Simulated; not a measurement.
# Ag2Bi3Pb11: random occupations of a lattice

This session takes Ag2Bi3Pb11 and sets out to see how the arrangement of the elements on one lattice changes energy, volume and gap.

All numbers below are computed with an electronic-structure code (DFT PBEsol, scalar-relativistic, plane waves, PAW).

### 1 The structure to begin with

The cell holds 16 atoms (Ag2Bi3Pb11): a = 7.865 Å, b = 7.865 Å, c = 7.865 Å, α = 90.00°, β = 90.00°, γ = 90.00°.

The sites of an ideal bcc lattice, at a guessed lattice constant, take 2 Ag, 3 Bi, 11 Pb (sublattices apart by semicolons), with a shake of 0.02 Å. Warren-Cowley parameters of the first shell (negative: unlike neighbours preferred): Ag-Bi +0.00, Ag-Pb +0.00, Bi-Pb -0.03. In a cell this small the draw can fall short of the order aimed at.

Coordinates:

```
Ag Pb Bi
1.0
     7.86546    0.00000    0.00000
     0.00000    7.86546    0.00000
     0.00000    0.00000    7.86546
Ag Pb Bi
2 11 3
Cartesian
  7.8519 7.8350 3.9514
  5.9274 1.9320 5.9134
  0.0025 0.0002 0.0159
  0.0168 3.9166 0.0201
  1.9665 1.9448 1.9819
  3.9229 3.9311 0.0527
  3.9582 7.8349 3.9148
  5.8927 1.9479 1.9858
  1.9161 5.9397 1.9598
  3.9450 3.9621 3.9613
  5.8621 5.8871 1.9576
  1.9729 5.8704 5.9606
  5.8961 5.9076 5.8997
  3.9497 7.8437 0.0067
  0.0003 3.9422 3.9392
  1.9888 1.9474 5.9233
```

### 2 Relaxation without symmetry, coarse mesh

Cell and atoms move without symmetry, on a coarse mesh with loose thresholds.

The input, input.yaml:

```yaml
crystal:
  lattice:
    - [7.86545832, 0.0, 0.0]
    - [0.0, 7.86545832, 0.0]
    - [0.0, 0.0, 7.86545832]
  atoms:
    - { symbol: Ag, position: [0.9982701526, 0.9961258139, 0.5023714502] }
    - { symbol: Ag, position: [0.7536043977, 0.2456334665, 0.7518209928] }
    - { symbol: Pb, position: [0.000321187, 2.88416e-05, 0.0020170493] }
    - { symbol: Pb, position: [0.0021396596, 0.4979552562, 0.0025539281] }
    - { symbol: Pb, position: [0.2500190697, 0.247255417, 0.2519773295] }
    - { symbol: Pb, position: [0.4987450618, 0.4997878744, 0.0066991573] }
    - { symbol: Pb, position: [0.503244199, 0.9961149359, 0.4977255437] }
    - { symbol: Pb, position: [0.7491839149, 0.2476512824, 0.2524719491] }
    - { symbol: Pb, position: [0.2436119861, 0.7551657093, 0.2491601058] }
    - { symbol: Pb, position: [0.5015641093, 0.5037400407, 0.503634013] }
    - { symbol: Pb, position: [0.7452987402, 0.7484769068, 0.2488840371] }
    - { symbol: Pb, position: [0.2508280201, 0.7463481566, 0.7578222626] }
    - { symbol: Pb, position: [0.7496218269, 0.7510864505, 0.7500795672] }
    - { symbol: Bi, position: [0.5021550896, 0.9972333776, 0.0008543611] }
    - { symbol: Bi, position: [4.05731e-05, 0.5012001602, 0.5008231031] }
    - { symbol: Bi, position: [0.2528493606, 0.2475923872, 0.7530734467] }
  symmetry: { detect: false }
basis:
  ecutwfc: 420
kpoints:
  mp_grid: { grid: [2, 2, 2], shift: [0.5, 0.5, 0.5] }
hamiltonian:
  xc: pbesol
scf:
  occupations: { method: gaussian, width: 0.1 }
  lower_state_search: "off"
output:
  forces: true
  stress: true
  eigenvalues: true
relax:
  adjacent_minimum: "off"
  f_tol: 0.04
  max_steps: 50
  cell: { stress_tol: 0.3 }
```

Command:

```console
$ dft run input.yaml --threads 4 --pin off --max-ram 9216MiB --backend cpu --events-out ev --progress --plain --runs-dir out
```

The log of the run, cut to the lines that bear on the results:

```text
Warning: RAYON_NUM_THREADS=4 ignored (pool sized by the plan → 4); use --threads N
[...]
Pseudopotentials: kind: paw
Pseudopotential: Ag, paw, valence charge 19, recommended cutoff 420 eV (normal), Ag.paw
Pseudopotential: Pb, paw, valence charge 14, recommended cutoff 420 eV (normal), Pb.paw
Pseudopotential: Bi, paw, valence charge 15, recommended cutoff 420 eV (normal), Bi.paw
Functional definition: PBEsol
[...]
Crystal: 16 atoms, lattice volume = 486.600 Å³
Basis set: ecut = 420 eV, 9459 PW (Γ), exchange–correlation on 108×108×108 points (8 copies of the dense FFT grid, shifted against one another)
Bands: 143, of which v1, the nominal top of the filled ones, is band 119 counted from 1 (118 counted from 0)
[...]
relax step  22: F+E_penalty+E_count = -181074.53344949 eV  Δ(F+E_penalty+E_count) = -3.490e-2 eV  max|allowed force component| = 1.232e-1 eV/Å  Δτ_max = 0.1018 Å  P = +0.189 GPa  Ω = 456.535 Å³  energy of the carried Pulay correction = +4.249e-3 eV  (7 SCF iters, dr2 threshold 1.60e-6 eV, accepted)
[...]
relax step  29: F+E_penalty+E_count = -181074.79331992 eV  Δ(F+E_penalty+E_count) = -2.236e-2 eV  max|allowed force component| = 6.293e-2 eV/Å  Δτ_max = 0.0503 Å  P = -0.011 GPa  Ω = 454.386 Å³  energy of the carried Pulay correction = +4.563e-3 eV  (6 SCF iters, dr2 threshold 7.58e-7 eV, accepted)
relax step  30: F+E_penalty+E_count = -181074.80636638 eV  Δ(F+E_penalty+E_count) = -1.305e-2 eV  max|allowed force component| = 8.644e-2 eV/Å  Δτ_max = 0.1332 Å  P = +0.144 GPa  Ω = 453.166 Å³  energy of the carried Pulay correction = +4.742e-3 eV  (8 SCF iters, dr2 threshold 2.47e-7 eV, accepted)
```

(Continued in part 2 of 4.)

Cost: 3 timed runs behind this (inputs of 16 atoms; 1 unconverged or failed) lasted 2 to 8.3 min of wall time each, on 4 threads of Intel Xeon Platinum 8259CL (Skylake/Cascade Lake). Among them: PBEsol single point, 2 min; PBEsol cell relaxation, 8.3 min. This isn't a like-for-like benchmark. The hosts were shared, and the program was a development build.
